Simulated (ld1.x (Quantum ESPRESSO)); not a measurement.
# Fe: generating and testing an ultrasoft potential

Task: generate the file, and judge it by its errors in other configurations, its logarithmic derivatives, its ghosts and its cutoff.

Method: ld1.x (Quantum ESPRESSO) 7.5, LDA (PZ), scalar-relativistic.

**1. Settings**

Typed settings, in words:

```json
{"element": "iron (Fe, Z = 26)", "type": "ultrasoft", "frozen core": "[Ne]", "valence charge": "16", "reference configuration": "3s2 3p6 3d6 4s2 4p0", "partial waves": "3s (bound): rcut 1.10, rcutus 1.15 bohr; 4s (bound): rcut 1.10, rcutus 1.15 bohr; 3p (bound): rcut 1.20, rcutus 1.55 bohr; 4p (bound, empty): rcut 1.20, rcutus 1.55 bohr; 3d (bound): rcut 0.90, rcutus 1.05 bohr; 3d channel at 1.4 Ry: rcut 0.90, rcutus 1.05 bohr", "local potential": "all-electron potential smoothed inside 1.15 bohr (lloc = -2)", "core correction": "Bessel-smoothed model core inside 0.60 bohr", "augmentation charge": "built from norm-conserving waves at rcut, not smoothed further"}
```

The outer shells as boxes (Hund's rule for the drawing; the calculation is spin-unpolarised):

```
[Ne] core
3s [↑↓]
3p [↑↓][↑↓][↑↓]
3d [↑↓][↑ ][↑ ][↑ ][↑ ]
4s [↑↓]
4p [  ][  ][  ]
```

**2. Generation**

Input file Fe.in:

```
 &input
   title='Fe', zed=26., rel=1, dft='PZ', iswitch=3,
   config='[Ar] 3d6 4s2 4p0',
   nld=3, rlderiv=1.70, eminld=-9.0, emaxld=5.0, deld=0.04
 /
 &inputp
   pseudotype=3, tm=.true., lloc=-2, rcloc=1.15,
   nlcc=.true., new_core_ps=.true., rcore=0.60,
   file_pseudopw='Fe.UPF', file_wfcaegen='ae.wfc', file_wfcncgen='nc.wfc', file_beta='beta', file_chi='chi', file_wfcusgen='us.wfc'
 /
6
3S  1  0   2.00   0.00  1.10  1.15  0.0
4S  2  0   2.00   0.00  1.10  1.15  0.0
3P  2  1   6.00   0.00  1.20  1.55  0.0
4P  3  1   0.00   0.00  1.20  1.55  0.0
3D  3  2   6.00   0.00  0.90  1.05  0.0
3D  3  2   0.00   1.40  0.90  1.05  0.0
 &test
   configts(1)='3s2 3p6 3d6 4s2 4p0'
 /
```

On the command line:

```bash
$ ld1.x < Fe.in > Fe.out
```

Output in Fe.out (without the banner and most projector matrices):

```text
     Program LD1 v.7.5
     --------------------------- All-electron run ----------------------------

     Fe
     scalar relativistic calculation

     atomic number is 26.00
     dft =PZ   lsd =0 sic =0 latt =0  beta=0.20 tr2=1.0E-14
     Exchange-correlation= PZ
                           (   1   1   0   0   0   0   0)
     mesh =1191 r(mesh) = 101.18024 a.u. xmin = -7.00 dx = 0.01250
     1 Ry =  13.60569312 eV, c = 137.03599908

     n l     nl                  e(Ry)          e(Ha)          e(eV)
     1 0     1S 1( 2.00)      -513.2623      -256.6312     -6983.2895
     2 0     2S 1( 2.00)       -60.1147       -30.0574      -817.9028
     2 1     2P 1( 6.00)       -51.3023       -25.6511      -698.0030
     3 0     3S 1( 2.00)        -6.8730        -3.4365       -93.5114
     3 1     3P 1( 6.00)        -4.4045        -2.2023       -59.9266
     3 2     3D 1( 6.00)        -0.5696        -0.2848        -7.7505
     4 0     4S 1( 2.00)        -0.4034        -0.2017        -5.4888
     4 1     4P 1( 0.00)        -0.1055        -0.0528        -1.4354

     final scf error:  3.0E-15 reached in  27 iterations

     Etot =   -2540.370445 Ry,   -1270.185223 Ha,  -34563.500698 eV

     Ekin =    2569.564854 Ry,    1284.782427 Ha,   34960.710863 eV
     Encl =   -6079.342635 Ry,   -3039.671318 Ha,  -82713.670284 eV
     Eh   =    1075.877443 Ry,     537.938722 Ha,   14638.058333 eV
     Exc  =    -106.470108 Ry,     -53.235054 Ha,   -1448.599610 eV

     normalization and overlap integrals

     s(1S/1S) =  1.000000  <r> =   0.0586  <r2> =    0.0046  r(max) =   0.0385
     s(2S/2S) =  1.000000  <r> =   0.2676  <r2> =    0.0845  r(max) =   0.2241
     s(2P/2P) =  1.000000  <r> =   0.2358  <r2> =    0.0684  r(max) =   0.1790
     s(3S/3S) =  1.000000  <r> =   0.8122  <r2> =    0.7625  r(max) =   0.6990
     s(3P/3P) =  1.000000  <r> =   0.8587  <r2> =    0.8715  r(max) =   0.7167
     s(3D/3D) =  1.000000  <r> =   1.1407  <r2> =    1.7632  r(max) =   0.7078
     s(4S/4S) =  1.000000  <r> =   2.9632  <r2> =   10.2249  r(max) =   2.3795
     s(4P/4P) =  1.000000  <r> =   4.3255  <r2> =   22.4724  r(max) =   3.2933

     ------------------------ End of All-electron run ------------------------

     --------------------- Generating US pseudopotential ---------------------

      Generating local potential from pseudized AE potential:
      Matching radius rcloc =   1.1500
      Enforcing V''(0)=0 (lloc=-2)

      Local pseudo, rcloc= 1.152 Estimated cut-off energy=    23.79 Ry

      Computing core charge for nlcc:

       r > 0.60 : true rho core
      Core charge pseudized with two Bessel functions
      Integrated core pseudo-charge :   2.34

      Wfc   3S  rcut= 1.096  Using Troullier-Martins method
      Wfc-us  3S rcutus= 1.152  Estimated cut-off energy=    39.18 Ry

      Wfc   4S  rcut= 1.096  Using Troullier-Martins method
      Wfc-us  4S rcutus= 1.152  Estimated cut-off energy=    74.49 Ry

      Wfc   3P  rcut= 1.212  Using Troullier-Martins method
      Wfc-us  3P rcutus= 1.556  Estimated cut-off energy=    35.30 Ry

      Wfc   4P  rcut= 1.212  Using Troullier-Martins method
      Wfc-us  4P rcutus= 1.556  Estimated cut-off energy=    66.85 Ry

      Wfc   3D  rcut= 0.898  Using Troullier-Martins method
      Wfc-us  3D rcutus= 1.043  Estimated cut-off energy=   104.37 Ry

      Wfc   3D  rcut= 0.898  Using Troullier-Martins method
      Wfc-us  3D rcutus= 1.043  Estimated cut-off energy=   114.05 Ry

     ------------------- End of pseudopotential generation -------------------

     [... the all-electron block is printed once more ...]


     Computing logarithmic derivative in   1.70860
     Computing logarithmic derivative in   1.70860
     Computing the partial wave expansion
     R is outside the sphere for l=    0 j= 0.00
     R is outside the sphere for l=    0 j= 0.00
     R is outside the sphere for l=    1 j= 0.00
     R is outside the sphere for l=    1 j= 0.00
     R is outside the sphere for l=    2 j= 0.00
     R is outside the sphere for l=    2 j= 0.00

     ---------------------- Testing the pseudopotential ----------------------

     Fe
     scalar relativistic calculation

     atomic number is 26.00   valence charge is 16.00
     dft =PZ   lsd =0 sic =0 latt =0  beta=0.20 tr2=1.0E-14
     mesh =1191 r(mesh) = 101.18024 xmin = -7.00 dx = 0.01250

     n l     nl             e AE (Ry)        e PS (Ry)    De AE-PS (Ry)
     1 0     3S   1( 2.00)       -6.87296       -7.01321        0.14025  !
     2 1     3P   1( 6.00)       -4.40452       -4.53995        0.13543  !
     3 2     3D   1( 6.00)       -0.56965       -0.69768        0.12803  !
     2 0     4S   1( 2.00)       -0.40342       -0.34861       -0.05481  !
     3 1     4P   1( 0.00)       -0.10550       -0.11034        0.00484

     eps = 2.4E-15  iter = 22

     Etot =   -2540.370445 Ry,   -1270.185223 Ha,  -34563.500698 eV
     Etotps =  -253.985028 Ry,    -126.992514 Ha,   -3455.642352 eV

     Ekin =      83.277524 Ry,      41.638762 Ha,    1133.048433 eV
     Encl =    -502.777790 Ry,    -251.388895 Ha,   -6840.640323 eV
     Ehrt =     208.650140 Ry,     104.325070 Ha,    2838.829771 eV
     Ecxc =     -33.659112 Ry,     -16.829556 Ha,    -457.955553 eV
     (Ecc =      -6.235093 Ry,      -3.117547 Ha,     -84.832766 eV)
     Epseu=      -9.475789 Ry,      -4.737895 Ha,    -128.924681 eV

     ---------------------- End of pseudopotential test ----------------------
```

It took 3.6 s on 1 thread, shared host. (Generation and the later configuration tests together.)

All-electron and pseudo partial waves u(r) = r·R(r), from the program's wave files:

```
r (bohr)   3d AE   3d PS    4p AE    4p PS
   0.078  0.0390  0.0042  -0.0774   0.0173
   0.155  0.1764  0.0315  -0.1042   0.0655
   0.232  0.3600  0.0977  -0.0570   0.1373
   0.310  0.5411  0.2086   0.0192   0.2228
   0.388  0.6904  0.3545   0.0909   0.3078
   0.465  0.7983  0.5134   0.1426   0.3787
   0.542  0.8686  0.6636   0.1719   0.4267
   0.620  0.9070  0.7854   0.1806   0.4453
   0.698  0.9198  0.8635   0.1723   0.4319
   0.775  0.9138  0.8962   0.1517   0.3898
   0.852  0.8948  0.8930   0.1224   0.3255
   0.930  0.8666  0.8675   0.0871   0.2462
   1.008  0.8328  0.8329   0.0485   0.1618
   1.085  0.7963  0.7963   0.0088   0.0813
   1.162  0.7581  0.7581  -0.0310   0.0093
   1.240  0.7190  0.7190  -0.0708  -0.0525
   1.318  0.6803  0.6803  -0.1093  -0.1031
   1.395  0.6430  0.6430  -0.1457  -0.1444
   1.472  0.6070  0.6070  -0.1801  -0.1801
   1.550  0.5719  0.5719  -0.2130  -0.2130
   1.628  0.5385  0.5385  -0.2437  -0.2437
   1.705  0.5072  0.5072  -0.2719  -0.2719
   1.782  0.4775  0.4775  -0.2980  -0.2980
   1.860  0.4491  0.4491  -0.3224  -0.3224
   1.938  0.4223  0.4223  -0.3448  -0.3448
   2.015  0.3974  0.3974  -0.3650  -0.3650
```

(Part 1 of 2 ends here.)
